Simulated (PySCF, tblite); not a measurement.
# Be2Cl4: changes of charge, part 2 of 2

tblite 0.8.0 and PySCF 2.14.0. Atoms count from 0. Earlier steps stand in the parts before.

## Step 9: Relaxing the molecule at PBE-D3(BJ)/ma-def2-SVP

This step treats Be₂Cl₄− (doublet).

The job: settings as JSON, then the geometry in Å.

```
{"job": {"xc": "PBE", "basis": "ma-def2-SVP", "d3": "d3bj", "grid": 1, "kind": "geom"}, "charge": -1, "multiplicity": 2}
Be     1.062198     0.178278     0.099433
Cl     2.850211    -0.366191    -0.042543
Cl    -0.116874     0.013914     1.609002
Be    -1.670675     0.576371     0.144028
Cl    -2.285034    -1.220659    -0.595071
Cl    -0.000444     1.127284    -1.191421
```

The program printed:

```text
step   0  E = -1869.22630364  max force = 0.022650
step   1  E = -1869.23184437  max force = 0.003061
step   2  E = -1869.23223469  max force = 0.002024
step   3  E = -1869.23239385  max force = 0.001862
step   4  E = -1869.23251151  max force = 0.000639
step   5  E = -1869.23259465  max force = 0.000793
step   6  E = -1869.23155412  max force = 0.003741
step   7  E = -1869.23248186  max force = 0.002205
step   8  E = -1869.23268594  max force = 0.001067
step   9  E = -1869.23269919  max force = 0.000491
step  10  E = -1869.23259141  max force = 0.001105
step  11  E = -1869.23267046  max force = 0.000582
step  12  E = -1869.23261879  max force = 0.000683
step  13  E = -1869.23263284  max force = 0.000207
step  14  E = -1869.23264006  max force = 0.000227
step  15  E = -1869.23264452  max force = 0.000323
step  16  E = -1869.23264926  max force = 0.000064
step  17  E = -1869.23264808  max force = 0.000101
step  18  E = -1869.23264852  max force = 0.000067
optimisation converged
```

It took 3 min on 1 thread of Arm Neoverse N1, shared host; peak memory 0.47 GiB.

Relaxation path: (the energy doesn't fall at every step)

```csv
step,energy from step 0 (eV),largest force component (eV/Å)
0,0.0000,1.1647
1,-0.1508,0.1574
2,-0.1614,0.1041
3,-0.1657,0.0957
4,-0.1689,0.0329
5,-0.1712,0.0408
6,-0.1429,0.1924
7,-0.1681,0.1134
8,-0.1737,0.0549
9,-0.1740,0.0252
10,-0.1711,0.0568
11,-0.1732,0.0299
12,-0.1718,0.0351
13,-0.1722,0.0106
14,-0.1724,0.0117
15,-0.1725,0.0166
16,-0.1727,0.0033
17,-0.1726,0.0052
18,-0.1727,0.0034
```

Close pairs (by a distance rule), those that changed most:

```csv
bond,before (Å),after (Å),change (Å)
Cl2–Be3,2.208,2.333,+0.125
Be3–Cl5,2.208,2.330,+0.122
Be3–Cl4,2.038,1.967,-0.071
Be0–Cl2,1.923,1.977,+0.054
Be0–Cl5,1.923,1.977,+0.054
Be0–Cl1,1.874,1.914,+0.039
```

The final coordinates are the input of the step that follows.

```
                         at the end point                value
  point group (found at 0.08 Å tolerance)                   Cs
rotational constants (GHz, main isotopes)  2.362, 0.739, 0.611
                                     ⟨S²⟩                0.751
```

## Step 10: Single point (Be2Cl4): TPSSh-D3(BJ)/ma-def2-SVP

Geometry: PBE-D3(BJ)/ma-def2-SVP, that of another charge or spin state.

The job: settings as JSON, then the geometry in Å.

```
{"job": {"kind": "sp", "xc": "TPSSh", "basis": "ma-def2-SVP", "d3": "d3bj", "grid": 3}, "charge": 0, "multiplicity": 1}
Be     1.145463     0.168808     0.245669
Cl     3.038726    -0.019014     0.452884
Cl    -0.225238    -0.402923     1.550070
Be    -1.678997     0.512772    -0.028526
Cl    -2.653275    -0.952728    -0.907744
Cl     0.218602     1.000329    -1.289327
```

The program printed:

```text
coarse grid: 35432 points
cycle   1  E = -1869.9884850080  dE =  2.980e-01  |g| = 3.975e-01  |ddm| = 3.457e+00
cycle   2  E = -1869.8932819647  dE =  9.520e-02  |g| = 6.825e-01  |ddm| = 2.739e+00
cycle   3  E = -1870.0485073698  dE = -1.552e-01  |g| = 6.155e-02  |ddm| = 1.790e+00
cycle   4  E = -1870.0495435212  dE = -1.036e-03  |g| = 2.580e-02  |ddm| = 2.037e-01
cycle   5  E = -1870.0497293863  dE = -1.859e-04  |g| = 4.971e-03  |ddm| = 5.247e-02
cycle   6  E = -1870.0497369118  dE = -7.526e-06  |g| = 1.113e-03  |ddm| = 1.912e-02
final grid: 102968 points
cycle   7  E = -1870.0498982900  dE =  2.457e-07  |g| = 1.529e-03  |ddm| = 7.172e-03
cycle   8  E = -1870.0498976235  dE =  6.664e-07  |g| = 2.095e-03  |ddm| = 8.857e-03
cycle   9  E = -1870.0498990529  dE = -1.429e-06  |g| = 1.104e-04  |ddm| = 5.104e-03
cycle  10  E = -1870.0498990567  dE = -3.748e-09  |g| = 1.567e-05  |ddm| = 4.502e-04
converged SCF energy = -1870.0498990567
```

It took 12 s on 1 thread of Arm Neoverse N1, shared host; peak memory 0.54 GiB.

## Step 11: Single point (Be₂Cl₄− (doublet)): TPSSh-D3(BJ)/ma-def2-SVP

Geometry: PBE-D3(BJ)/ma-def2-SVP.

The job: settings as JSON, then the geometry in Å.

```
{"job": {"kind": "sp", "xc": "TPSSh", "basis": "ma-def2-SVP", "d3": "d3bj", "grid": 3}, "charge": -1, "multiplicity": 2}
Be     1.145463     0.168808     0.245669
Cl     3.038726    -0.019014     0.452884
Cl    -0.225238    -0.402923     1.550070
Be    -1.678997     0.512772    -0.028526
Cl    -2.653275    -0.952728    -0.907744
Cl     0.218602     1.000329    -1.289327
```

The program printed:

```text
final grid: 102968 points
cycle   1  E = -1870.0901079466  dE =  8.250e-03  |g| = 2.098e-01  |ddm| = 2.192e+00
cycle   2  E = -1870.0710388817  dE =  1.907e-02  |g| = 2.868e-01  |ddm| = 2.500e+00
cycle   3  E = -1870.1314404036  dE = -6.040e-02  |g| = 2.816e-02  |ddm| = 1.186e+00
cycle   4  E = -1870.1319612783  dE = -5.209e-04  |g| = 8.919e-03  |ddm| = 1.075e-01
cycle   5  E = -1870.1320185810  dE = -5.730e-05  |g| = 1.767e-03  |ddm| = 3.943e-02
cycle   6  E = -1870.1320207430  dE = -2.162e-06  |g| = 5.878e-04  |ddm| = 7.138e-03
cycle   7  E = -1870.1320209734  dE = -2.305e-07  |g| = 1.392e-04  |ddm| = 2.143e-03
cycle   8  E = -1870.1320209922  dE = -1.872e-08  |g| = 5.417e-05  |ddm| = 8.360e-04
cycle   9  E = -1870.1320209941  dE = -1.980e-09  |g| = 1.246e-05  |ddm| = 1.754e-04
converged SCF energy = -1870.1320209941
```

It took 27 s on 1 thread of Arm Neoverse N1, shared host; peak memory 0.56 GiB.

## Step 12: Single point (Be2Cl4): TPSSh-D3(BJ)/ma-def2-SVP in N,N-dimethylformamide

Geometry: PBE-D3(BJ)/ma-def2-SVP.

The job: settings as JSON, then the geometry in Å.

```
{"job": {"kind": "sp", "xc": "TPSSh", "basis": "ma-def2-SVP", "d3": "d3bj", "grid": 3, "solvent": "N,N-dimethylformamide"}, "charge": 0, "multiplicity": 1}
Be     1.304646     0.147161     0.109950
Cl     3.132793     0.352087     0.279301
Cl    -0.064017    -0.575420     1.433113
Be    -1.302828    -0.145600    -0.125246
Cl    -3.130894    -0.351275    -0.294607
Cl     0.065781     0.577214    -1.448129
```

The program printed:

```text
final grid: 102968 points
cycle   1  E = -1870.1151885402  dE = -1.344e-03  |g| = 5.555e-02  |ddm| = 9.143e-01
cycle   2  E = -1870.1150684310  dE =  1.201e-04  |g| = 6.038e-02  |ddm| = 6.662e-01
cycle   3  E = -1870.1162275126  dE = -1.159e-03  |g| = 3.254e-03  |ddm| = 2.477e-01
cycle   4  E = -1870.1162302219  dE = -2.709e-06  |g| = 5.307e-04  |ddm| = 7.469e-03
cycle   5  E = -1870.1162303028  dE = -8.087e-08  |g| = 1.664e-04  |ddm| = 4.164e-03
cycle   6  E = -1870.1162303107  dE = -7.864e-09  |g| = 4.452e-05  |ddm| = 6.190e-04
converged SCF energy = -1870.1162303107
```

Run time: 11 s. Hardware: 1 thread of Arm Neoverse N1, shared host; peak memory 0.55 GiB.

## Step 13: Single point (Be2Cl4− (doublet)): TPSSh-D3(BJ)/ma-def2-SVP in N,N-dimethylformamide

Geometry: PBE-D3(BJ)/ma-def2-SVP.

The job: settings as JSON, then the geometry in Å.

```
{"job": {"kind": "sp", "xc": "TPSSh", "basis": "ma-def2-SVP", "d3": "d3bj", "grid": 3, "solvent": "N,N-dimethylformamide"}, "charge": -1, "multiplicity": 2}
Be     1.145463     0.168808     0.245669
Cl     3.038726    -0.019014     0.452884
Cl    -0.225238    -0.402923     1.550070
Be    -1.678997     0.512772    -0.028526
Cl    -2.653275    -0.952728    -0.907744
Cl     0.218602     1.000329    -1.289327
```

The program printed:

```text
final grid: 102968 points
cycle   1  E = -1870.2026190389  dE = -1.518e-03  |g| = 1.485e-02  |ddm| = 3.675e-01
cycle   2  E = -1870.2026851365  dE = -6.610e-05  |g| = 1.330e-02  |ddm| = 9.029e-02
cycle   3  E = -1870.2028013588  dE = -1.162e-04  |g| = 1.045e-03  |ddm| = 3.566e-02
cycle   4  E = -1870.2028023675  dE = -1.009e-06  |g| = 5.132e-04  |ddm| = 6.470e-03
cycle   5  E = -1870.2028026259  dE = -2.584e-07  |g| = 1.233e-04  |ddm| = 3.123e-03
cycle   6  E = -1870.2028026621  dE = -3.619e-08  |g| = 3.243e-05  |ddm| = 2.099e-03
cycle   7  E = -1870.2028026645  dE = -2.395e-09  |g| = 1.610e-05  |ddm| = 6.219e-04
converged SCF energy = -1870.2028026645
```

Run time: 22 s. Hardware: 1 thread of Arm Neoverse N1, shared host; peak memory 0.57 GiB.

## Step 14: Single point (Be₂Cl₄): TPSSh-D3(BJ)/ma-def2-SVP in dimethylsulfoxide

Geometry: PBE-D3(BJ)/ma-def2-SVP.

The job: settings as JSON, then the geometry in Å.

```
{"job": {"kind": "sp", "xc": "TPSSh", "basis": "ma-def2-SVP", "d3": "d3bj", "grid": 3, "solvent": "dimethylsulfoxide"}, "charge": 0, "multiplicity": 1}
Be     1.304646     0.147161     0.109950
Cl     3.132793     0.352087     0.279301
Cl    -0.064017    -0.575420     1.433113
Be    -1.302828    -0.145600    -0.125246
Cl    -3.130894    -0.351275    -0.294607
Cl     0.065781     0.577214    -1.448129
```

The program printed:

```text
final grid: 102968 points
cycle   1  E = -1870.1153366907  dE = -1.378e-03  |g| = 5.591e-02  |ddm| = 9.231e-01
cycle   2  E = -1870.1152203347  dE =  1.164e-04  |g| = 6.064e-02  |ddm| = 6.743e-01
cycle   3  E = -1870.1163890697  dE = -1.169e-03  |g| = 3.281e-03  |ddm| = 2.498e-01
cycle   4  E = -1870.1163918235  dE = -2.754e-06  |g| = 5.379e-04  |ddm| = 7.500e-03
cycle   5  E = -1870.1163919069  dE = -8.333e-08  |g| = 1.685e-04  |ddm| = 4.287e-03
cycle   6  E = -1870.1163919149  dE = -8.061e-09  |g| = 4.503e-05  |ddm| = 6.312e-04
converged SCF energy = -1870.1163919149
```

Run time: 11 s. Hardware: 1 thread of Arm Neoverse N1, shared host; peak memory 0.55 GiB.

## Step 15: Single point (Be₂Cl₄− (doublet)): TPSSh-D3(BJ)/ma-def2-SVP in dimethylsulfoxide

Geometry: PBE-D3(BJ)/ma-def2-SVP.

The job: settings as JSON, then the geometry in Å.

```
{"job": {"kind": "sp", "xc": "TPSSh", "basis": "ma-def2-SVP", "d3": "d3bj", "grid": 3, "solvent": "dimethylsulfoxide"}, "charge": -1, "multiplicity": 2}
Be     1.145463     0.168808     0.245669
Cl     3.038726    -0.019014     0.452884
Cl    -0.225238    -0.402923     1.550070
Be    -1.678997     0.512772    -0.028526
Cl    -2.653275    -0.952728    -0.907744
Cl     0.218602     1.000329    -1.289327
```

The program printed:

```text
final grid: 102968 points
cycle   1  E = -1870.2030617632  dE = -1.539e-03  |g| = 1.492e-02  |ddm| = 3.694e-01
cycle   2  E = -1870.2031289068  dE = -6.714e-05  |g| = 1.335e-02  |ddm| = 9.058e-02
cycle   3  E = -1870.2032460180  dE = -1.171e-04  |g| = 1.057e-03  |ddm| = 3.571e-02
cycle   4  E = -1870.2032470545  dE = -1.037e-06  |g| = 5.174e-04  |ddm| = 6.567e-03
cycle   5  E = -1870.2032473206  dE = -2.661e-07  |g| = 1.249e-04  |ddm| = 3.202e-03
cycle   6  E = -1870.2032473586  dE = -3.793e-08  |g| = 3.314e-05  |ddm| = 2.161e-03
cycle   7  E = -1870.2032473611  dE = -2.503e-09  |g| = 1.655e-05  |ddm| = 6.395e-04
converged SCF energy = -1870.2032473611
```

Wall time 22 s (1 thread of Arm Neoverse N1, shared host); peak memory 0.57 GiB.

## Step 16: Changes of charge: TPSSh-D3(BJ)/ma-def2-SVP

This step combines the energies above: geometries from PBE-D3(BJ)/ma-def2-SVP, zero-point and thermal terms from GFN2-xTB.

The job: settings as JSON, then the geometry in Å.

```
{"job": {"kind": "rx", "dirs": [-1], "deep": 3, "geom": {"xc": "PBE", "basis": "ma-def2-SVP", "d3": "d3bj", "grid": 1}, "level": {"xc": "TPSSh", "basis": "ma-def2-SVP", "d3": "d3bj", "grid": 3, "solvents": ["N,N-dimethylformamide", "dimethylsulfoxide"]}}, "charge": 0, "multiplicity": 1}
Be     1.304646     0.147161     0.109950
Cl     3.132793     0.352087     0.279301
Cl    -0.064017    -0.575420     1.433113
Be    -1.302828    -0.145600    -0.125246
Cl    -3.130894    -0.351275    -0.294607
Cl     0.065781     0.577214    -1.448129
```

Output (the driver's rows laid out field by field):

```text
ionisation and electron attachment, TPSSh-D3(BJ)/ma-def2-SVP // PBE-D3(BJ)/ma-def2-SVP

row 1
  change                  reduction
  charge                  -1
  multiplicity            2
  vertical_ev             -0.0964
  vertical_s2             0.75
  formula                 Be2Cl4
  kept                    no
  pieces                  2
  point_group             Cs
  faults                  thermal_terms_from_another_structure
  adiabatic_electronic_ev 0.8307
  adiabatic_ev            0.8755
  free_energy_ev          0.9529
  s2                      0.751
  bonds_moved             2 3 2.037 2.333; 3 5 2.036 2.33; 3 4 1.847 1.967; 0 1 1.847 1.914
  spin_on                 3 Be 0.788; 4 Cl 0.099
  charge_moved            3 Be -0.68; 4 Cl -0.119; 2 Cl -0.082; 5 Cl -0.082
  vertical_back_ev        2.2347
  relaxation_parent_ev    1.4039
  relaxation_ion_ev       0.9271
  reorganisation_ev       2.331
  solution                solvent N,N-dimethylformamide, absolute_potential_v 2.478, solvation_parent_kj -38.69, solvation_ion_kj -185.84; solvent dimethylsulfoxide, absolute_potential_v 2.4857, solvation_parent_kj -39.12, solvation_ion_kj -187.0
```

It took 6.6 min on 1 thread of Arm Neoverse N1, shared host; peak memory 0.57 GiB.

Energy taken up on oxidation, or given off on reduction (eV; adiabatic with zero-point energy):

```csv
change,product,vertical,adiabatic,free energy,reorganisation,⟨S²⟩
reduction (multiplicity 2),"Be2Cl4 (held by a long bond, 2.33 Å)",-0.10,0.88,0.95,2.33,0.75
```

On reduction to multiplicity 2 charge changes most on Be3 (-0.68 e), Cl4 (-0.12 e), Cl2 (-0.08 e); the spin sits on Be3 (0.79), Cl4 (0.10); the bond Cl2–Be3 goes from 2.037 to 2.333 Å; the absolute potential is 2.48 V in N,N-dimethylformamide, 2.49 V in dimethylsulfoxide.

The driver flags rows whose values are rough: thermal terms taken from another structure (reduction).

## Step 17: Results

The summary covers parts 1 to 2.

| quantity | value |
| --- | --- |
| strongest single infrared mode (GFN2-xTB) | 795 cm⁻¹, 542 km/mol |
| zero-point energy (GFN2-xTB) | 5.8 kcal/mol |
| point group | D2h |
| rotational constants (main isotopes) | 3.00, 0.69, 0.56 GHz |
| electron affinity (TPSSh-D3(BJ)/ma-def2-SVP) | vertical -0.10 eV, adiabatic 0.88 eV (unbound at the start geometry) |

What this shows: All 12 modes are real, so the xTB geometry is a minimum. The strongest single mode, at 795 cm⁻¹, moves mainly Be0 and Be3. Unscaled tight-binding wavenumbers are off by several per cent, some by more. Its intensities can rank the bands wrongly. Relaxing lowered the energy by 0.223 eV in 8 steps; the close pair that moved most is Be3–Cl4, from 1.782 to 1.847 Å (PBE/ma-def2-SVP). At TPSSh-D3(BJ)/ma-def2-SVP, relaxation with the zero-point term after reduction moves the energy given off from -0.10 eV (vertical) to 0.88 eV (adiabatic, with zero-point energy). The driver flags rows whose values are rough: thermal terms taken from another structure (reduction).
